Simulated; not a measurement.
# Cd4SeS3: a closer look at a trial structure, part 3 of 3

Aim: for this structure of Cd4SeS3, locate the band edges and the effective masses and see how the gap depends on the level of theory.

DFT PBE, scalar-relativistic, plane waves, PAW.

## (6) Eigenvalues a small step from each edge (r2SCAN)

Contents of input.yaml:

```yaml
crystal:
  lattice:
    - [4.2414692135, 0.0, 0.0]
    - [-2.1207346068, 3.6732200883, 0.0]
    - [0.0, 0.0, 13.8270021]
  atoms:
    - { symbol: Cd, position: [0.3333333333, 0.6666666667, 0.004775] }
    - { symbol: Cd, position: [0.3333333333, 0.6666666667, 0.494274] }
    - { symbol: Cd, position: [0.6666666667, 0.3333333333, 0.249536] }
    - { symbol: Cd, position: [0.6666666667, 0.3333333333, 0.760434] }
    - { symbol: Se, position: [0.3333333333, 0.6666666667, 0.688505] }
    - { symbol: S, position: [0.3333333333, 0.6666666667, 0.190831] }
    - { symbol: S, position: [0.6666666667, 0.3333333333, 0.435619] }
    - { symbol: S, position: [0.6666666667, 0.3333333333, 0.946027] }
basis:
  ecutwfc: 500
kpoints:
  mp_grid: { grid: [6, 6, 2] }
hamiltonian:
  xc: r2scan
scf:
  occupations: { method: gaussian, width: 0.02 }
output:
  forces: false
  stress: false
  eigenvalues: true
  eigenstates:
    kpoints:
      - [0.0, 0.0, 0.0]
      - [0.013501016, -0.006750508, 0.0]
      - [-0.013501016, 0.006750508, 0.0]
      - [0.0, 0.011692223, 0.0]
      - [0.0, -0.011692223, 0.0]
      - [0.0, 0.0, 0.044012715]
      - [0.0, 0.0, -0.044012715]
      - [0.00954666, 0.00349432, 0.0]
      - [-0.00954666, -0.00349432, 0.0]
      - [0.00954666, -0.00477333, 0.031121689]
      - [-0.00954666, 0.00477333, -0.031121689]
      - [0.0, 0.00826765, 0.031121689]
      - [0.0, -0.00826765, -0.031121689]
      - [0.007794815, 0.0028531, 0.025410753]
      - [-0.007794815, -0.0028531, -0.025410753]
      - [0.0, 0.0, 0.0]
      - [0.013501016, -0.006750508, 0.0]
      - [-0.013501016, 0.006750508, 0.0]
      - [0.0, 0.011692223, 0.0]
      - [0.0, -0.011692223, 0.0]
      - [0.0, 0.0, 0.044012715]
      - [0.0, 0.0, -0.044012715]
      - [0.00954666, 0.00349432, 0.0]
      - [-0.00954666, -0.00349432, 0.0]
      - [0.00954666, -0.00477333, 0.031121689]
      - [-0.00954666, 0.00477333, -0.031121689]
      - [0.0, 0.00826765, 0.031121689]
      - [0.0, -0.00826765, -0.031121689]
      - [0.007794815, 0.0028531, 0.025410753]
      - [-0.007794815, -0.0028531, -0.025410753]
    e_range: [-2.699081, 2.699081]
checkpoint:
  read: start.run
  write: ck
  compress: false
  write_wavefunctions: false
  write_every: 100000
```

Run with:

```sh
$ dft run input.yaml --threads 4 --pin off --max-ram 8192MiB --backend cpu --events-out ev --progress --plain --runs-dir out
```

Log:

```text
Warning: RAYON_NUM_THREADS=4 ignored (pool sized by the plan → 4); use --threads N
Engine: dft, x86_64-unknown-linux-gnu
Pseudopotentials: kind: paw
Pseudopotential: Cd, paw, valence charge 20, recommended cutoff 500 eV (meta_gga), Cd.paw
Pseudopotential: Se, paw, valence charge 16, recommended cutoff 500 eV (meta_gga), Se.paw
Pseudopotential: S, paw, valence charge 6, recommended cutoff 500 eV (meta_gga), S.paw
Functional definition: r2SCAN
  parameter k0 = 0.174
  parameter k1 = 0.065
  parameter a1 = 4.9479
  exchange = r2scan_x(k0 = k0, k1 = k1, a1 = a1)
  correlation = r2scan_c
Crystal: 8 atoms, lattice volume = 215.423 Å³
Basis set: ecut = 500 eV, 5553 PW (Γ), exchange–correlation on 128×128×432 points (64 copies of the dense FFT grid, shifted against one another)
Bands: 69, of which v1, the nominal top of the filled ones, is band 57 counted from 1 (56 counted from 0)
Symmetry: 6 space group operations
Space group: P3m1 (ITA 156), of the structure as read, at distance tolerance 6.0e-5 Å
k-points: 14 of 72 (time reversal used)
Non-local potential: Cd, projectors of the file, l = 0: 3, l = 1: 2, l = 2: 2, l = 3: 1
Non-local potential: Se, projectors of the file, l = 0: 2, l = 1: 2, l = 2: 3, l = 3: 1
Non-local potential: S, projectors of the file, l = 0: 2, l = 1: 2, l = 2: 2
PAW form: soft (Blöchl's): semilocal exchange-correlation on the pseudo side does not see the compensation charge
PAW frozen core: Cd, regenerated for the run's functional (the file was generated under x = pbe(κ = 0.804, μ = 0.2195149727645171), c = pbe(β = 0.06672455060314922))
PAW frozen core: Se, regenerated for the run's functional (the file was generated under x = pbe(κ = 0.804, μ = 0.2195149727645171), c = pbe(β = 0.06672455060314922))
PAW frozen core: S, regenerated for the run's functional (the file was generated under x = pbe(κ = 0.804, μ = 0.2195149727645171), c = pbe(β = 0.06672455060314922))
PAW one-centre angular grid: Cd, 590 points (default); XC on 160 Gauss nodes
PAW one-centre angular grid: Se, 590 points (default); XC on 160 Gauss nodes
PAW one-centre angular grid: S, 302 points (default); XC on 160 Gauss nodes
Initial density: read from a saved state, or passed on in memory by an earlier SCF of this step, an earlier step, the calling program or the single point that the run made first
Stability of the state it starts from, as read at its close in the unpolarized treatment: not read negative (Ritz values of 1 − χ₀K, real part plus size of imaginary part, from 0.95 to 0.97, by its mixing steps under the symmetry group of the SCF that read it)
Initial wavefunctions: pseudopotential atomic-orbital guess
Functional: x = r2scan, c = r2scan; τ floored in thin density (d = 2e-4 eV/Å³)
iter 1 solved again at ethr=8.72e-8 eV; its pass at ethr=3.10e-3 eV (dr2=9.94e-5 eV) is discarded
SCF iter   1: F=—  HF=-41274.611571 eV  |F-HF|=—  |Δ(HF+E_count)|=         —  Δρ=5.33e-6  dr2=8.00e-8  dr2_τ=3.85e-9  ethr=8.72e-8  ⟨swp⟩=3.1  Hψ=6244  notcnv=0
preconditioner: auto → Resta (q_TF=auto, 2.454 Å⁻¹)  ε∞=4.2  [insulator: Δε(μ)=1.199 eV  Ē_g=12.049 eV  σ=0.020 eV  W_gap=1.00  n_scr=52 (ndim 8)  ℏωp=21.5 eV  f_vac=0.160  D(μ)=0.00/eV (n_scr^D=0)  ε∞_Penn≈4.2]
SCF iter   2: F=-41274.611571 eV  HF=-41274.611571 eV  |F-HF|=2.82e-8  |Δ(HF+E_count)|=   1.88e-8  Δρ=3.42e-6  dr2=3.36e-8  dr2_τ=6.60e-10  ethr=7.01e-11  ⟨swp⟩=5.1  Hψ=3034  notcnv=0
SCF 1 converged in 2 iterations: F = -41274.611571 eV  dr2 = 3.36e-8
NSCF: frozen V_eff on 30 k-points
SCF converged after 2 iterations
Free energy (F): -41274.611571 eV
Harris-Foulkes:  -41274.611571 eV  (|F-HF|=2.82e-8)
Internal energy: -41274.611571 eV  (E = F + TS)
E sigma→0 (E₀):  -41274.611571 eV
Fermi energy:    6.918477 eV
--- Per-component energies (eV) ---
  E_band       = -2594.154533
  E_kinetic    = 2456.759544
  E_local      = -19359.870607  (includes V_loc(G=0)·N_el)
  E_nonlocal   = -371.010948
  E_hartree    = 9008.981759
  E_xc         = -1044.836049
  E_vxc        = -1369.915775  (∫ρ·V_xc dr)
  E_paw        = -20179.611269  (= ΣΔE_a)
  E_vpaw       = -2055.729980  (= ΣTr[D̂ρ^β])
  E_aug_tail   = -0.000187  (compensation charges beyond the density's cutoff)
  E_vtau       = 87.643796  (kinetic-family band-sum trace: ∫τ·v_τ [+ j·A + Jᵃ·Aᵃ] dr)
  E_ewald      = -11780.670662
  E_core_change = -4.353153  (= ΣΔE_core)
  E_smearing   = -0.000000  (= −TS)
  E_closure    = -0.000000  (closes the sum)
  Σ components = -41274.611571   (vs F -41274.611571, Δ=0.00e0)
--- Band table (eV; the first three rows and the last of 14) ---
  k-point 0: bands = ["-98.0201", "-97.9993", "-97.9905", "-97.9092", "-58.1835", "-58.1829", "-58.1829", "-58.1706", "-58.1571", "-58.1571", "-58.1538", "-58.1535", "-58.1535", "-58.0743", "-58.0743", "-58.0617", "-40.8331", "-40.8273", "-40.8273", "-40.8146", "-40.8146", "-6.5028", "-6.3204", "-6.2869", "-6.1155", "-1.7912", "-1.7912", "-1.7748", "-1.7605", "-1.7605", "-1.7281", "-1.7281", "-1.6259", "-1.6259", "-1.5738", "-1.5187", "-1.4215", "-1.4215", "-1.3864", "-1.3864", "-1.3553", "-1.3553", "-1.2948", "-1.2948", "-1.0324", "1.9705", "3.6623", "3.7554", "5.3141", "5.3141", "5.5903", "5.5903", "5.7920", "5.7920", "6.0435", "6.3188", "6.3188", "7.5179", "9.0581", "9.1046", "9.4009", "12.4393", "12.7034", "12.9288", "12.9288", "13.2352", "13.2352", "13.2870", "13.3485"]
  k-point 1: bands = ["-98.0200", "-97.9993", "-97.9905", "-97.9092", "-58.1835", "-58.1829", "-58.1829", "-58.1706", "-58.1571", "-58.1571", "-58.1538", "-58.1535", "-58.1535", "-58.0743", "-58.0743", "-58.0617", "-40.8331", "-40.8273", "-40.8273", "-40.8146", "-40.8146", "-6.4669", "-6.4185", "-6.1848", "-6.1554", "-1.7907", "-1.7907", "-1.7629", "-1.7629", "-1.7481", "-1.7255", "-1.7255", "-1.6985", "-1.6266", "-1.6266", "-1.4184", "-1.4184", "-1.3922", "-1.3922", "-1.3524", "-1.3524", "-1.2950", "-1.2950", "-1.2508", "-1.2257", "2.4652", "2.5479", "5.0417", "5.1468", "5.3438", "5.3438", "5.5144", "5.5144", "5.8507", "5.8507", "6.3064", "6.3064", "8.3623", "8.3867", "9.1133", "9.3978", "12.5942", "12.8965", "12.9577", "12.9577", "13.0512", "13.0512", "13.3885", "13.5477"]
  k-point 2: bands = ["-98.0200", "-97.9993", "-97.9905", "-97.9092", "-58.1835", "-58.1830", "-58.1829", "-58.1706", "-58.1572", "-58.1571", "-58.1538", "-58.1536", "-58.1535", "-58.0744", "-58.0743", "-58.0617", "-40.8331", "-40.8273", "-40.8273", "-40.8146", "-40.8146", "-6.4205", "-6.2607", "-6.2237", "-6.0776", "-1.7576", "-1.7552", "-1.7223", "-1.7199", "-1.7128", "-1.6841", "-1.6840", "-1.5986", "-1.5893", "-1.5348", "-1.5003", "-1.4298", "-1.4194", "-1.3845", "-1.3575", "-1.3527", "-1.3510", "-1.2963", "-1.2909", "-0.9795", "2.1438", "3.5274", "3.5661", "4.4440", "4.8948", "5.0284", "5.0334", "5.3040", "5.3527", "5.5725", "5.8693", "6.1041", "8.6280", "9.8334", "9.8460", "10.1893", "11.8946", "11.9799", "12.1770", "13.2107", "13.3005", "13.3833", "13.5270", "13.7264"]
  k-point 13: bands = ["-98.0200", "-97.9993", "-97.9905", "-97.9092", "-58.1835", "-58.1832", "-58.1831", "-58.1706", "-58.1573", "-58.1573", "-58.1538", "-58.1537", "-58.1537", "-58.0745", "-58.0745", "-58.0616", "-40.8331", "-40.8273", "-40.8273", "-40.8146", "-40.8145", "-6.0854", "-6.0550", "-6.0309", "-5.9634", "-1.6938", "-1.6511", "-1.6233", "-1.6005", "-1.5718", "-1.5538", "-1.5373", "-1.4963", "-1.4221", "-1.4191", "-1.4176", "-1.4098", "-1.3958", "-1.3749", "-1.3422", "-1.3160", "-0.9157", "-0.9078", "-0.9037", "-0.8936", "2.3450", "2.3731", "2.4252", "2.5895", "3.2751", "3.4558", "4.2408", "4.4518", "4.6382", "4.6623", "4.6985", "4.9078", "10.9908", "11.0254", "11.1257", "11.2424", "11.3304", "11.5247", "12.9784", "13.0058", "13.0588", "13.1115", "13.3476", "13.7427"]
```

Wall time 14 s (4 threads of Intel Xeon Platinum 8375C at 2.90GHz (Ice Lake), shared host); peak memory 1.2 GiB.

The search puts the valence top at k = (0.000, 0.000, 0.000) and the conduction bottom at (0.000, 0.000, 0.000), 1.20 eV apart.

Curvature masses (electron masses; step 0.02 1/Å; n/a where the band is flat or the point is no extremum):

```
 carrier  band     x     y     z  [110]  [101]  [011]  [111]
    hole    57  1.27  1.27  6.80   1.27   2.14   2.14   1.74
    hole    56  0.15  0.15  6.80   0.15   0.30   0.30   0.22
electron    58  0.14  0.14  0.13   0.14   0.14   0.14   0.14
```

Spin-orbit coupling is left out. With atoms this heavy it can split or remix the bands at the edges, so these masses can change.

## (7) The levels side by side

| level | gap (eV) | pressure (GPa) | CPU time | against the first |
| --- | --- | --- | --- | --- |
| PBE | 0.74 | 0.0 | 2.9 min | × 1 |
| r2SCAN | 1.20 | -1.4 | 3.9 min | × 1.3 |

All at the geometry relaxed with the first.

## (8) What came out

What follows sums up all 3 parts.

```
                                              quantity                                         value
                                     gap over the zone                               0.74 eV, direct
         valence top, conduction bottom (fractional k)  (0.000, 0.000, 0.000), (0.000, 0.000, 0.000)
                                           hole masses  0.12 to 6.66 m0 along the directions sampled
                                       electron masses  0.10 to 0.10 m0 along the directions sampled
                                          gap (r2SCAN)                   1.20 eV, direct on the path
                                Bader charges (r2SCAN)        Cd +0.85 to +0.95, Se -0.83, S -0.95 e
                            gap over the zone (r2SCAN)                               1.20 eV, direct
valence top, conduction bottom (fractional k) (r2SCAN)  (0.000, 0.000, 0.000), (0.000, 0.000, 0.000)
                                  hole masses (r2SCAN)  0.15 to 6.80 m0 along the directions sampled
                              electron masses (r2SCAN)  0.13 to 0.14 m0 along the directions sampled
```

In words: The curvatures give 0.10 m0 for electrons and 0.12 to 6.66 m0 for holes. These cover the sampled directions only. The gap runs from 0.74 eV with PBE to 1.20 eV with r2SCAN. At this fixed cell r2SCAN gives -1.4 GPa, so it would relax to a smaller volume.
